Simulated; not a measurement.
**AlSiRh3 (element-swapped structure): how the settings move a single-point run**

How sensitive is a single-point run of AlSiRh3 (element-swapped structure) to its settings? A reference run comes first, then four runs with altered input.

Program: an electronic-structure code. Level of theory: reference: DFT PBE, plane waves, PAW, scalar-relativistic, no spin polarisation. These are calculated values, not measurements.

## 1. The structure to begin with

Symmetry: Pm-3m, No. 221, cubic system. The conventional cell has a = 4.106 Å, b = 4.106 Å, c = 4.106 Å, α = 90.00°, β = 90.00°, γ = 90.00°. Si (site symmetry m-3m) has 6 Rh at 2.05 Å as nearest neighbours. Al (site symmetry m-3m) has 12 Rh at 2.90 Å as nearest neighbours. Rh (site symmetry 4/mmm) is surrounded by 2 Si at 2.05 Å.

Coordinates:

```
CELL_PARAMETERS angstrom
4.10615 0.00000 0.00000
0.00000 4.10615 0.00000
0.00000 0.00000 4.10615
ATOMIC_POSITIONS crystal
Si 0.50000 0.50000 0.50000
Al 0.00000 0.00000 0.00000
Rh 0.00000 0.50000 0.50000
Rh 0.50000 0.00000 0.50000
Rh 0.50000 0.50000 0.00000
```

## 2. Reference

File input.yaml:

```yaml
crystal:
  lattice:
    - [4.106148, 0.0, 0.0]
    - [0.0, 4.106148, 0.0]
    - [0.0, 0.0, 4.106148]
  atoms:
    - { symbol: Si, position: [0.5, 0.5, 0.5] }
    - { symbol: Al, position: [0.0, 0.0, 0.0] }
    - { symbol: Rh, position: [0.0, 0.5, 0.5] }
    - { symbol: Rh, position: [0.5, 0.0, 0.5] }
    - { symbol: Rh, position: [0.5, 0.5, 0.0] }
  symmetry: { tolerance: 0.0003 }
kpoints:
  mp_grid: { grid: [5, 5, 5], shift: [0, 0, 0] }
magnetization:
  spin_polarized: false
scf:
  occupations: { method: fermi_dirac }
hamiltonian:
  pseudopotentials: { kind: paw }
  xc: pbe
basis:
  ecutwfc: 420
output:
  forces: true
  stress: true
  eigenvalues: true
```

On the command line:

```bash
> dft run input.yaml --threads 1 --pin off --max-ram 2560MiB --backend cpu --events-out ev --progress --plain --runs-dir out
```

The log of the run, shortened:

```text
Warning: RAYON_NUM_THREADS=1 ignored (pool sized by the plan → 1); use --threads N
[...]
Pseudopotentials: kind: paw
Pseudopotential: Si, paw, valence charge 4, recommended cutoff 420 eV (normal), Si.paw
Pseudopotential: Al, paw, valence charge 3, recommended cutoff 420 eV (normal), Al.paw
Pseudopotential: Rh, paw, valence charge 17, recommended cutoff 420 eV (normal), Rh.paw
Functional definition: PBE
[...]
Crystal: 5 atoms, lattice volume = 69.232 Å³
Basis set: ecut = 420 eV, 1357 PW (Γ), exchange–correlation on 60×60×60 points (8 copies of the dense FFT grid, shifted against one another)
Bands: 35, of which v1, the nominal top of the filled ones, is band 29 counted from 1 (28 counted from 0)
Symmetry: 48 space group operations
Space group: Pm-3m (ITA 221), of the structure as read, at distance tolerance 1.2e-3 Å
k-points: 10 of 125
[...]
SCF iter   1: F=—  HF=-20380.922778 eV  |F-HF|=—  |Δ(HF+E_count)|=         —  Δρ=7.28e-3  dr2=3.38e-2  ethr=1.77e-3  ⟨swp⟩=5.6  Hψ=1430  notcnv=0
[...]
SCF iter   6: F=-20380.916218 eV  HF=-20380.916218 eV  |F-HF|=3.30e-9  |Δ(HF+E_count)|=   1.12e-7  Δρ=3.97e-6  dr2=9.03e-9  ethr=1.72e-10  ⟨swp⟩=5.2  Hψ=1363  notcnv=0
[...]
SCF converged after 6 iterations
Free energy (F): -20380.916218 eV
[...]
E sigma→0 (E₀):  -20380.898950 eV
Entropy (-TS):   -0.034537 eV (-6.907 meV/atom)
Fermi energy:    17.326520 eV
[...]
--- Forces (eV/Å), atoms counted from 1 ---
  atom   1  Si     0.00000000     0.00000000    -0.00000000
  atom   2  Al    -0.00000000    -0.00000000    -0.00000000
  atom   3  Rh     0.00000000    -0.00000000     0.00000000
  atom   4  Rh     0.00000000    -0.00000000     0.00000000
  atom   5  Rh     0.00000000    -0.00000000     0.00000000
[...]
--- Stress (GPa, compression-positive) ---
       39.468386       0.000000       0.000000
        0.000000      39.468386       0.000000
        0.000000       0.000000      39.468386
  P = ⅓ Tr σ = 39.4684 GPa (394.684 kbar)
--- Band table (eV; the first three rows and the last of 10) ---
[...]
```

Wall time 1.3 s (1 thread of Intel Xeon Platinum 8488C (Sapphire Rapids), shared host); peak memory 0.38 GiB.

## 3. Changed: mp_grid.grid [6, 6, 6]

Edit input.yaml of step 2 so:

```diff
@@ -13,3 +13,3 @@
 kpoints:
-  mp_grid: { grid: [5, 5, 5], shift: [0, 0, 0] }
+  mp_grid: { grid: [6, 6, 6], shift: [0, 0, 0] }
 magnetization:
```

On the command line:

```bash
> dft run input.yaml --threads 1 --pin off --max-ram 2560MiB --backend cpu --events-out ev --progress --plain --runs-dir out
```

The log of the run, shortened:

```text
Warning: RAYON_NUM_THREADS=1 ignored (pool sized by the plan → 1); use --threads N
[...]
Pseudopotentials: kind: paw
Pseudopotential: Si, paw, valence charge 4, recommended cutoff 420 eV (normal), Si.paw
Pseudopotential: Al, paw, valence charge 3, recommended cutoff 420 eV (normal), Al.paw
Pseudopotential: Rh, paw, valence charge 17, recommended cutoff 420 eV (normal), Rh.paw
Functional definition: PBE
[...]
Crystal: 5 atoms, lattice volume = 69.232 Å³
Basis set: ecut = 420 eV, 1357 PW (Γ), exchange–correlation on 60×60×60 points (8 copies of the dense FFT grid, shifted against one another)
Bands: 35, of which v1, the nominal top of the filled ones, is band 29 counted from 1 (28 counted from 0)
Symmetry: 48 space group operations
Space group: Pm-3m (ITA 221), of the structure as read, at distance tolerance 1.2e-3 Å
k-points: 20 of 216
[...]
SCF iter   1: F=—  HF=-20380.922822 eV  |F-HF|=—  |Δ(HF+E_count)|=         —  Δρ=7.26e-3  dr2=3.24e-2  ethr=1.77e-3  ⟨swp⟩=5.8  Hψ=2860  notcnv=0
[...]
SCF iter   6: F=-20380.916502 eV  HF=-20380.916502 eV  |F-HF|=2.01e-8  |Δ(HF+E_count)|=   4.38e-7  Δρ=7.80e-6  dr2=4.08e-8  ethr=1.72e-10  ⟨swp⟩=3.9  Hψ=3118  notcnv=0
[...]
SCF converged after 6 iterations
Free energy (F): -20380.916502 eV
[...]
E sigma→0 (E₀):  -20380.899490 eV
Entropy (-TS):   -0.034023 eV (-6.805 meV/atom)
Fermi energy:    17.310049 eV
[...]
--- Forces (eV/Å), atoms counted from 1 ---
  atom   1  Si     0.00000000     0.00000000     0.00000000
  atom   2  Al    -0.00000000     0.00000000    -0.00000000
  atom   3  Rh     0.00000000    -0.00000000    -0.00000000
  atom   4  Rh     0.00000000    -0.00000000     0.00000000
  atom   5  Rh     0.00000000    -0.00000000    -0.00000000
[...]
--- Stress (GPa, compression-positive) ---
       39.456822       0.000000       0.000000
        0.000000      39.456822       0.000000
       -0.000000       0.000000      39.456822
  P = ⅓ Tr σ = 39.4568 GPa (394.568 kbar)
--- Band table (eV; the first three rows and the last of 20) ---
[...]
```

Wall time 2.4 s (1 thread of Intel Xeon Platinum 8488C (Sapphire Rapids), shared host); peak memory 0.4 GiB.

Changing the k-point mesh leaves the energy as it was (-0.1 meV/atom). Cost: 2.4 s against 1.3 s.

## 4. Variant: mixing.algorithm broyden, mixing.beta 0.1, pseudopotentials.kind nc

Edit input.yaml of step 2 so:

```diff
@@ -18,4 +18,5 @@
   occupations: { method: fermi_dirac }
+  mixing: { algorithm: broyden, beta: 0.1 }
 hamiltonian:
-  pseudopotentials: { kind: paw }
+  pseudopotentials: { kind: nc }
   xc: pbe
@@ -27 +28,5 @@
   eigenvalues: true
+  write_density: true
+  write_potential: true
+  elf: true
+  volumetric_format: npy
```

On the command line:

```bash
> dft run input.yaml --threads 1 --pin off --max-ram 2560MiB --backend cpu --events-out ev --progress --plain --runs-dir out
```

The log of the run, shortened:

```text
Warning: basis.ecutwfc = 420 eV is below the records' recommended 1197.300995 eV, and the density's cutoff is lower with it unless basis.ecutrho_ratio is high enough to keep the records' density cutoff: compare with a run at a higher cutoff
Warning: RAYON_NUM_THREADS=1 ignored (pool sized by the plan → 1); use --threads N
[...]
Pseudopotentials: kind: nc
Pseudopotential: Si, nc, valence charge 4, recommended cutoff 489.804952 eV (normal), Si.nc.paw
Pseudopotential: Al, nc, valence charge 3, recommended cutoff 544.227725 eV (normal), Al.nc.paw
Pseudopotential: Rh, nc, valence charge 17, recommended cutoff 1197.300995 eV (normal), Rh.nc.paw
Functional definition: PBE
[...]
Crystal: 5 atoms, lattice volume = 69.232 Å³
Basis set: ecut = 420 eV, 1357 PW (Γ), exchange–correlation on 60×60×60 points (8 copies of the dense FFT grid, shifted against one another)
Bands: 35, of which v1, the nominal top of the filled ones, is band 29 counted from 1 (28 counted from 0)
Symmetry: 48 space group operations
[...]
SCF iter  14: F=-9803.073573 eV  HF=-9803.073574 eV  |F-HF|=3.45e-9  |Δ(HF+E_count)|=   1.75e-7  Δρ=8.64e-6  dr2=1.71e-8  ethr=1.72e-10  ⟨swp⟩=8.7  Hψ=2959  notcnv=0
[...]
SCF converged after 14 iterations
Stability not checked: this state was not tested for a lower state beside it, because the mixer in use, unlike msr1, does not test its closes by its own steps (another_mixer; see scf.mixing.algorithm and scf.lower_state_search)
Free energy (F): -9803.073573 eV
[...]
E sigma→0 (E₀):  -9803.054987 eV
Entropy (-TS):   -0.037172 eV (-7.434 meV/atom)
Fermi energy:    17.737401 eV
[...]
--- Forces (eV/Å), atoms counted from 1 ---
  atom   1  Si     0.00000000    -0.00000000     0.00000000
  atom   2  Al    -0.00000000     0.00000000    -0.00000000
  atom   3  Rh     0.00000000    -0.00000000    -0.00000000
  atom   4  Rh     0.00000000    -0.00000000    -0.00000000
  atom   5  Rh     0.00000000     0.00000000    -0.00000000
[...]
--- Stress (GPa, compression-positive) ---
       38.614501       0.000000       0.000000
        0.000000      38.614501       0.000000
        0.000000       0.000000      38.614501
  P = ⅓ Tr σ = 38.6145 GPa (386.145 kbar)
--- Band table (eV; the first three rows and the last of 10) ---
[...]
```

Wall time 1.9 s (1 thread of Intel Xeon Platinum 8488C (Sapphire Rapids), shared host); peak memory 0.3 GiB.

Total energies don't compare across a change of potentials; the pressure goes from 39.5 to 38.6 GPa. The cutoff is far under what these potentials recommend, so these values carry a basis error that can be large.

## 5. Changed: eigensolver.kind davidson, basis.precision f64

Edit input.yaml of step 2 so:

```diff
@@ -18,2 +18,3 @@
   occupations: { method: fermi_dirac }
+  eigensolver: { kind: davidson }
 hamiltonian:
@@ -23,2 +24,3 @@
   ecutwfc: 420
+  precision: f64
 output:
```

On the command line:

```bash
> dft run input.yaml --threads 1 --pin off --max-ram 2560MiB --backend cpu --events-out ev --progress --plain --runs-dir out
```

The log of the run, shortened:

```text
Warning: RAYON_NUM_THREADS=1 ignored (pool sized by the plan → 1); use --threads N
[...]
Pseudopotentials: kind: paw
Pseudopotential: Si, paw, valence charge 4, recommended cutoff 420 eV (normal), Si.paw
Pseudopotential: Al, paw, valence charge 3, recommended cutoff 420 eV (normal), Al.paw
Pseudopotential: Rh, paw, valence charge 17, recommended cutoff 420 eV (normal), Rh.paw
Functional definition: PBE
[...]
Crystal: 5 atoms, lattice volume = 69.232 Å³
Basis set: ecut = 420 eV, 1357 PW (Γ), exchange–correlation on 60×60×60 points (8 copies of the dense FFT grid, shifted against one another)
Bands: 35, of which v1, the nominal top of the filled ones, is band 29 counted from 1 (28 counted from 0)
Symmetry: 48 space group operations
Space group: Pm-3m (ITA 221), of the structure as read, at distance tolerance 1.2e-3 Å
k-points: 10 of 125
[...]
SCF iter   1: F=—  HF=-20380.922890 eV  |F-HF|=—  |Δ(HF+E_count)|=         —  Δρ=7.06e-3  dr2=3.23e-2  ethr=1.77e-3  ⟨swp⟩=5.6  Hψ=1443  notcnv=0
[...]
SCF iter   6: F=-20380.916218 eV  HF=-20380.916218 eV  |F-HF|=6.27e-9  |Δ(HF+E_count)|=   7.43e-8  Δρ=5.18e-6  dr2=1.55e-8  ethr=8.24e-10  ⟨swp⟩=3.3  Hψ=790  notcnv=0
[...]
SCF converged after 6 iterations
Free energy (F): -20380.916218 eV
[...]
E sigma→0 (E₀):  -20380.898949 eV
Entropy (-TS):   -0.034538 eV (-6.908 meV/atom)
Fermi energy:    17.326529 eV
[...]
--- Forces (eV/Å), atoms counted from 1 ---
  atom   1  Si     0.00000000    -0.00000000    -0.00000000
  atom   2  Al    -0.00000000     0.00000000    -0.00000000
  atom   3  Rh     0.00000000     0.00000000     0.00000000
  atom   4  Rh    -0.00000000    -0.00000000     0.00000000
  atom   5  Rh     0.00000000     0.00000000     0.00000000
[...]
--- Stress (GPa, compression-positive) ---
       39.468446       0.000000      -0.000000
        0.000000      39.468446       0.000000
       -0.000000       0.000000      39.468446
  P = ⅓ Tr σ = 39.4684 GPa (394.684 kbar)
--- Band table (eV; the first three rows and the last of 10) ---
[...]
```

It took 2.6 s on 1 thread of Intel Xeon Platinum 8488C (Sapphire Rapids), shared host; peak memory 0.37 GiB.

Energy and cycle count are those of the reference, so the change (solver and arithmetic precision) left the result and the number of cycles as they were. Cost: 2.6 s against 1.3 s.

## 6. Changed: accuracy high

Edit input.yaml of step 2 so:

```diff
@@ -27 +27,2 @@
   eigenvalues: true
+accuracy: high
```

On the command line:

```bash
> dft run input.yaml --threads 1 --pin off --max-ram 2560MiB --backend cpu --events-out ev --progress --plain --runs-dir out
```

The log of the run, shortened:

```text
Warning: RAYON_NUM_THREADS=1 ignored (pool sized by the plan → 1); use --threads N
[...]
Pseudopotentials: kind: paw
Pseudopotential: Si, paw, valence charge 4, recommended cutoff 420 eV (normal), Si.paw
Pseudopotential: Al, paw, valence charge 3, recommended cutoff 420 eV (normal), Al.paw
Pseudopotential: Rh, paw, valence charge 17, recommended cutoff 420 eV (normal), Rh.paw
Functional definition: PBE
[...]
Crystal: 5 atoms, lattice volume = 69.232 Å³
Basis set: ecut = 420 eV, 1357 PW (Γ), exchange–correlation on 64×64×64 points (8 copies of the dense FFT grid, shifted against one another)
Bands: 35, of which v1, the nominal top of the filled ones, is band 29 counted from 1 (28 counted from 0)
Symmetry: 48 space group operations
Space group: Pm-3m (ITA 221), of the structure as read, at distance tolerance 1.2e-3 Å
k-points: 10 of 125
[...]
SCF iter   1: F=—  HF=-20380.922739 eV  |F-HF|=—  |Δ(HF+E_count)|=         —  Δρ=7.28e-3  dr2=3.38e-2  ethr=1.77e-3  ⟨swp⟩=5.7  Hψ=1433  notcnv=0
[...]
SCF iter   9: F=-20380.916218 eV  HF=-20380.916218 eV  |F-HF|=0.00e0  |Δ(HF+E_count)|=  1.82e-11  Δρ=3.53e-8  dr2=1.68e-12  ethr=1.00e-12  ⟨swp⟩=4.0  Hψ=1140  notcnv=0
[...]
SCF converged after 9 iterations
Free energy (F): -20380.916218 eV
[...]
E sigma→0 (E₀):  -20380.898949 eV
Entropy (-TS):   -0.034538 eV (-6.908 meV/atom)
Fermi energy:    17.326526 eV
[...]
--- Forces (eV/Å), atoms counted from 1 ---
  atom   1  Si     0.00000000     0.00000000     0.00000000
  atom   2  Al    -0.00000000    -0.00000000    -0.00000000
  atom   3  Rh     0.00000000     0.00000000     0.00000000
  atom   4  Rh     0.00000000    -0.00000000    -0.00000000
  atom   5  Rh     0.00000000    -0.00000000     0.00000000
[...]
--- Stress (GPa, compression-positive) ---
       39.468318       0.000000       0.000000
        0.000000      39.468318       0.000000
        0.000000       0.000000      39.468318
  P = ⅓ Tr σ = 39.4683 GPa (394.683 kbar)
--- Band table (eV; the first three rows and the last of 10) ---
[...]
```

Run time: 1.5 s. Hardware: 1 thread of Intel Xeon Platinum 8488C (Sapphire Rapids), shared host; peak memory 0.39 GiB.

The changed input (accuracy level) leaves the energy the same to the digits printed.

## 7. Comparison

| run | ending | energy change | pressure (GPa) | gap (eV) | force (eV/Å) | cycles | time |
| --- | --- | --- | --- | --- | --- | --- | --- |
| reference | converged | 0 | 39.5 | 0.00 | 0.00 | 6 | 1.3 s |
| 1: mp_grid.grid [6, 6, 6] | converged | -0.1 meV/atom | 39.5 | 0.00 | 0.00 | 6 | 2.4 s |
| 2: mixing.algorithm broyden, mixing.beta 0.1, pseudopotentials.kind nc | converged | not comparable | 38.6 | 0.00 | 0.00 | 14 | 1.9 s |
| 3: eigensolver.kind davidson, basis.precision f64 | converged | 0.0 meV/atom | 39.5 | 0.00 | 0.00 | 6 | 2.6 s |
| 4: accuracy high | converged | 0.0 meV/atom | 39.5 | 0.00 | 0.00 | 9 | 1.5 s |

Times don't compare one to one where runs were asked for different outputs or read a saved state (see the inputs); cycles may leave out searches for a lower state.

Residual by cycle in the longest SCF loop of each run; runs are numbered as in the table. The quantity is the density residual dr2, in eV.

| cycle | reference | run 1 | run 2 | run 3 | run 4 |
| --- | --- | --- | --- | --- | --- |
| 1 | 0.0338 | 0.0324 | 25.4 | 0.0323 | 0.0338 |
| 2 | 0.00474 | 0.00522 | 18.1 | 0.00569 | 0.00472 |
| 3 | 1.8e-4 | 2.3e-4 | 0.924 | 1.1e-4 | 1.8e-4 |
| 5 | 4.0e-7 | 1.4e-6 | 0.0462 | 4.8e-7 | 4.1e-7 |
| 6 | 9.0e-9 | 4.1e-8 | 0.0231 | 1.5e-8 | 1.0e-8 |
| 7 | - | - | 0.00145 | - | 9.0e-10 |
| 8 | - | - | 0.00107 | - | 7.4e-11 |
| 9 | - | - | 8.0e-5 | - | 1.7e-12 |
| 10 | - | - | 8.3e-5 | - | - |
| 12 | - | - | 5.4e-7 | - | - |
| 13 | - | - | 6.4e-7 | - | - |
| 14 | - | - | 1.7e-8 | - | - |

Of the converged runs whose energies compare with the reference's, «mp_grid.grid [6, 6, 6]» moves the energy most (-0.1 meV/atom). Run 2 ran under the cutoff that the potentials recommend, as the log warns, so basis error is mixed into its values, and swamps them where the cutoff is far short. The structure is not at rest: the sound run finds 39 GPa, so these are no properties of the relaxed crystal. The reference has no spin polarisation; with Rh present, a magnetic state may lie lower.

The reference is no final answer either: the structure is made up and not relaxed.
